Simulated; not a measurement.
# Ge5H12: relaxing the atoms

The task, for Ge5H12: one run (relaxing the atoms).

Program: an electronic-structure code. Level of theory: DFT PBE0, Gaussian basis def2-svp. These are calculated values, not measurements.

## (1) The starting structure

Bond lengths (14 of 16 bonds, heavy atoms first): Ge1–Ge2 2.391 Å, Ge1–Ge3 2.391 Å, Ge1–Ge4 2.391 Å, Ge1–Ge5 2.391 Å, Ge2–H6 1.550 Å, Ge2–H7 1.550 Å, Ge2–H8 1.550 Å, Ge3–H9 1.550 Å, Ge3–H10 1.550 Å, Ge3–H11 1.550 Å, Ge4–H12 1.550 Å, Ge4–H13 1.550 Å, Ge4–H14 1.550 Å, Ge5–H15 1.550 Å. Angles (14 of 30 angles, heavy atoms first): Ge2–Ge1–Ge3 109.5°, Ge2–Ge1–Ge4 109.5°, Ge2–Ge1–Ge5 109.5°, Ge3–Ge1–Ge4 109.5°, Ge3–Ge1–Ge5 109.5°, Ge4–Ge1–Ge5 109.5°, Ge1–Ge2–H6 109.2°, Ge1–Ge2–H7 109.2°, Ge1–Ge2–H8 109.2°, Ge1–Ge3–H9 109.2°, Ge1–Ge3–H10 109.2°, Ge1–Ge3–H11 109.2°, Ge1–Ge4–H12 109.2°, Ge1–Ge4–H13 109.2°.

Structure file:

```xyz
17

Ge    0.0000    0.0000    0.0000
Ge   -0.6697   -0.9639    2.0835
Ge    0.1342    2.3767    0.2278
Ge   -1.6051   -0.5498   -1.6852
Ge    2.1405   -0.8629   -0.6261
H    -2.0571   -0.4013    2.4843
H    -0.7550   -2.5038    1.9301
H     0.3738   -0.6045    3.1716
H     0.5685    2.9959   -1.1249
H    -1.2553    2.9304    0.6335
H     1.1756    2.7272    1.3209
H    -2.9900    0.0117   -1.2743
H    -1.6879   -2.0908   -1.8285
H    -1.1662    0.0772   -3.0329
H     2.0477   -2.4031   -0.7723
H     3.1765   -0.5038    0.4692
H     2.5694   -0.2350   -1.9766
```

## (2) Relaxing the atoms: Ge5H12

Contents of input.yaml:

```yaml
crystal:
  periodic: [false, false, false]
  atoms:
    - { symbol: Ge, position_ang: [2.0e-06, 1.0e-06, 1.0e-06] }
    - { symbol: Ge, position_ang: [-0.669665, -0.963914, 2.083458] }
    - { symbol: Ge, position_ang: [0.134237, 2.37665, 0.22782] }
    - { symbol: Ge, position_ang: [-1.605075, -0.549829, -1.685169] }
    - { symbol: Ge, position_ang: [2.140508, -0.862904, -0.626108] }
    - { symbol: H, position_ang: [-2.057077, -0.401312, 2.484266] }
    - { symbol: H, position_ang: [-0.75503, -2.503805, 1.930052] }
    - { symbol: H, position_ang: [0.37382, -0.604517, 3.171599] }
    - { symbol: H, position_ang: [0.568537, 2.995908, -1.124949] }
    - { symbol: H, position_ang: [-1.255331, 2.930362, 0.633516] }
    - { symbol: H, position_ang: [1.175555, 2.727171, 1.320923] }
    - { symbol: H, position_ang: [-2.990003, 0.01166, -1.274336] }
    - { symbol: H, position_ang: [-1.687923, -2.090822, -1.828543] }
    - { symbol: H, position_ang: [-1.166189, 0.077221, -3.03286] }
    - { symbol: H, position_ang: [2.047694, -2.403066, -0.772291] }
    - { symbol: H, position_ang: [3.176514, -0.503774, 0.469244] }
    - { symbol: H, position_ang: [2.569427, -0.23503, -1.976622] }
basis:
  gaussian: { orbitals: def2-svp }
hamiltonian:
  xc: pbe0
magnetization:
  spin_polarized: false
relax:
  f_tol: 0.02
  max_steps: 100
scf:
  lower_state_search: "off"
```

The run is started by

```console
$ dft run input.yaml --threads 2 --pin off --max-ram 8192MiB --backend cpu --events-out ev --progress --plain --runs-dir out
```

What it wrote:

```text
The last accepted step is kept in <dir> (removed where the run ends without a failure and the disk answers)
Engine: dft, x86_64-unknown-linux-gnu
Functional definition: PBE0
  parameter a = 0.25
  parameter kappa = 0.804
  parameter beta = 0.06672455060314922
  exchange = (1 - a)*pbe_x(kappa = kappa, mu = beta*pi^2/3) + a*exact_x
  correlation = pbe_c(beta = beta)
these checks for a lower state are left out or cut short: stability, starts, cluster_reference, orbital_swaps, neighbouring_geometries, increment
2368 factors; integrals over basis functions are off by at most 3.5e-4 eV
mean field evaluation 1: about -282715.4823 eV, gradient 2.7e1 eV
mean field evaluation 2: about -282715.8244 eV, gradient 2.4e1 eV
mean field evaluation 4: about -282716.2747 eV, gradient 7.3e-1 eV
mean field evaluation 8: about -282716.2675 eV, gradient 1.0e-2 eV
mean field -282716.26745968 eV, -10389.6311971744 hartree, gradient 4.6e-7 eV, S^2 0.000000; 0 other end points of the search recorded, 0 dependent functions left out
the calculation of the forces begins
reference -282716.26750033 eV, -10389.6311986683 hartree; 86, 86 occupied and 134, 134 virtual orbitals, 2368 factors
relax step   1: F+E_penalty+E_count = -282716.26745968 eV  Δ(F+E_penalty+E_count) = +0.000e0 eV  max|allowed force component| = 3.671e-1 eV/Å  Δτ_max = 0.0000 Å  (13 SCF iters, accepted)
these checks for a lower state are left out or cut short: stability, starts, cluster_reference, orbital_swaps, neighbouring_geometries, increment
2368 factors; integrals over basis functions are off by at most 3.6e-4 eV
mean field evaluation 16: about -282716.3069 eV, gradient 5.7e0 eV
mean field -282716.31685325 eV, -10389.6330123548 hartree, gradient 9.5e-7 eV, S^2 0.000000; 0 other end points of the search recorded, 0 dependent functions left out
the calculation of the forces begins
reference -282716.31689520 eV, -10389.6330138962 hartree; 86, 86 occupied and 134, 134 virtual orbitals, 2368 factors
relax step   2: F+E_penalty+E_count = -282716.31685325 eV  Δ(F+E_penalty+E_count) = -4.939e-2 eV  max|allowed force component| = 1.347e-1 eV/Å  Δτ_max = 0.0959 Å  (17 SCF iters, accepted)
these checks for a lower state are left out or cut short: stability, starts, cluster_reference, orbital_swaps, neighbouring_geometries, increment
2368 factors; integrals over basis functions are off by at most 3.6e-4 eV
mean field -282716.32687419 eV, -10389.6333806174 hartree, gradient 1.2e-6 eV, S^2 0.000000; 0 other end points of the search recorded, 0 dependent functions left out
the calculation of the forces begins
reference -282716.32691574 eV, -10389.6333821443 hartree; 86, 86 occupied and 134, 134 virtual orbitals, 2368 factors
relax step   3: F+E_penalty+E_count = -282716.32687419 eV  Δ(F+E_penalty+E_count) = -1.002e-2 eV  max|allowed force component| = 4.278e-2 eV/Å  Δτ_max = 0.0273 Å  (17 SCF iters, accepted)
these checks for a lower state are left out or cut short: stability, starts, cluster_reference, orbital_swaps, neighbouring_geometries, increment
2368 factors; integrals over basis functions are off by at most 3.6e-4 eV
mean field evaluation 32: about -282716.3271 eV, gradient 6.8e-5 eV
mean field -282716.32708355 eV, -10389.6333883113 hartree, gradient 1.3e-6 eV, S^2 0.000000; 0 other end points of the search recorded, 0 dependent functions left out
the calculation of the forces begins
reference -282716.32712508 eV, -10389.6333898374 hartree; 86, 86 occupied and 134, 134 virtual orbitals, 2368 factors
relax step   4: F+E_penalty+E_count = -282716.32708355 eV  Δ(F+E_penalty+E_count) = -2.094e-4 eV  max|allowed force component| = 4.627e-3 eV/Å  Δτ_max = 0.0015 Å  (13 SCF iters, accepted)
Total energy: -282716.32712508 eV, -10389.6333898374 hartree
Atom 0 at     0.000001     0.000000     0.000001 Å, force     0.000001     0.000002     0.000001 eV/Å
Atom 1 at    -0.681230    -0.980555     2.119427 Å, force    -0.001304    -0.001875     0.004056 eV/Å
Atom 2 at     0.136556     2.417680     0.231751 Å, force     0.000259     0.004627     0.000445 eV/Å
Atom 3 at    -1.632786    -0.559321    -1.714262 Å, force    -0.003122    -0.001071    -0.003282 eV/Å
Atom 4 at     2.177461    -0.877803    -0.636914 Å, force     0.004165    -0.001683    -0.001221 eV/Å
Atom 5 at    -2.060185    -0.436654     2.541162 Å, force     0.002084    -0.000759    -0.000734 eV/Å
Atom 6 at    -0.773835    -2.513789     1.993635 Å, force     0.000173     0.002328     0.000079 eV/Å
Atom 7 at     0.341392    -0.637416     3.220202 Å, force    -0.001485    -0.000459    -0.001744 eV/Å
Atom 8 at     0.567275     3.058854    -1.101884 Å, force    -0.000648    -0.001076     0.001970 eV/Å
Atom 9 at    -1.234588     2.994098     0.635375 Å, force     0.002031    -0.000979    -0.000611 eV/Å
Atom 10 at     1.166970     2.793359     1.314487 Å, force    -0.001537    -0.000682    -0.001621 eV/Å
Atom 11 at    -3.020855    -0.011403    -1.329223 Å, force     0.002147    -0.000785    -0.000484 eV/Å
Atom 12 at    -1.734481    -2.088525    -1.876744 Å, force     0.000234     0.002301     0.000329 eV/Å
Atom 13 at    -1.219042     0.053366    -3.066533 Å, force    -0.000532    -0.000882     0.002097 eV/Å
Atom 14 at     2.112231    -2.410055    -0.789080 Å, force    -0.000013     0.002321     0.000258 eV/Å
Atom 15 at     3.227440    -0.533666     0.437478 Å, force    -0.001673    -0.000466    -0.001563 eV/Å
Atom 16 at     2.627675    -0.268169    -1.978875 Å, force    -0.000780    -0.000861     0.002027 eV/Å
Dipole moment:     0.000001     0.000000     0.000000 e Å
Checks for a lower state left out: stability, starts, cluster_reference, orbital_swaps, neighbouring_geometries, increment
```

It took 1.8 min on 2 threads of Intel Xeon at 2.30GHz, shared host; peak memory 1 GiB.

The steps of the relaxation:

```csv
step,E - E(step 1) (eV),largest force component (eV/Å)
1,0.0000,0.3670
2,-0.0494,0.1347
3,-0.0594,0.0428
4,-0.0596,0.0046
```

Step 1 is the start.

Before: Bond lengths (14 of 16 bonds, heavy atoms first): Ge1–Ge2 2.391 Å, Ge1–Ge3 2.391 Å, Ge1–Ge4 2.391 Å, Ge1–Ge5 2.391 Å, Ge2–H6 1.550 Å, Ge2–H7 1.550 Å, Ge2–H8 1.550 Å, Ge3–H9 1.550 Å, Ge3–H10 1.550 Å, Ge3–H11 1.550 Å, Ge4–H12 1.550 Å, Ge4–H13 1.550 Å, Ge4–H14 1.550 Å, Ge5–H15 1.550 Å. Angles (14 of 30 angles, heavy atoms first): Ge2–Ge1–Ge3 109.5°, Ge2–Ge1–Ge4 109.5°, Ge2–Ge1–Ge5 109.5°, Ge3–Ge1–Ge4 109.5°, Ge3–Ge1–Ge5 109.5°, Ge4–Ge1–Ge5 109.5°, Ge1–Ge2–H6 109.2°, Ge1–Ge2–H7 109.2°, Ge1–Ge2–H8 109.2°, Ge1–Ge3–H9 109.2°, Ge1–Ge3–H10 109.2°, Ge1–Ge3–H11 109.2°, Ge1–Ge4–H12 109.2°, Ge1–Ge4–H13 109.2°.

After: Bond lengths (14 of 16 bonds, heavy atoms first): Ge1–Ge2 2.433 Å, Ge1–Ge3 2.433 Å, Ge1–Ge4 2.433 Å, Ge1–Ge5 2.433 Å, Ge2–H6 1.541 Å, Ge2–H7 1.541 Å, Ge2–H8 1.541 Å, Ge3–H9 1.541 Å, Ge3–H10 1.541 Å, Ge3–H11 1.541 Å, Ge4–H12 1.541 Å, Ge4–H13 1.541 Å, Ge4–H14 1.541 Å, Ge5–H15 1.541 Å. Angles (14 of 30 angles, heavy atoms first): Ge2–Ge1–Ge3 109.5°, Ge2–Ge1–Ge4 109.5°, Ge2–Ge1–Ge5 109.5°, Ge3–Ge1–Ge4 109.5°, Ge3–Ge1–Ge5 109.5°, Ge4–Ge1–Ge5 109.5°, Ge1–Ge2–H6 110.3°, Ge1–Ge2–H7 110.3°, Ge1–Ge2–H8 110.3°, Ge1–Ge3–H9 110.3°, Ge1–Ge3–H10 110.3°, Ge1–Ge3–H11 110.3°, Ge1–Ge4–H12 110.3°, Ge1–Ge4–H13 110.3°.

## (3) The runs side by side

| step | energy (eV) | charge | 2S+1 typed | ⟨S²⟩ | dipole (D) | time |
| --- | --- | --- | --- | --- | --- | --- |
| 2 | -282716.327 | 0 | 1 | 0.00 | 0.00 | 1.8 min |

The values hold for the settings typed; their convergence was not tested in this session.
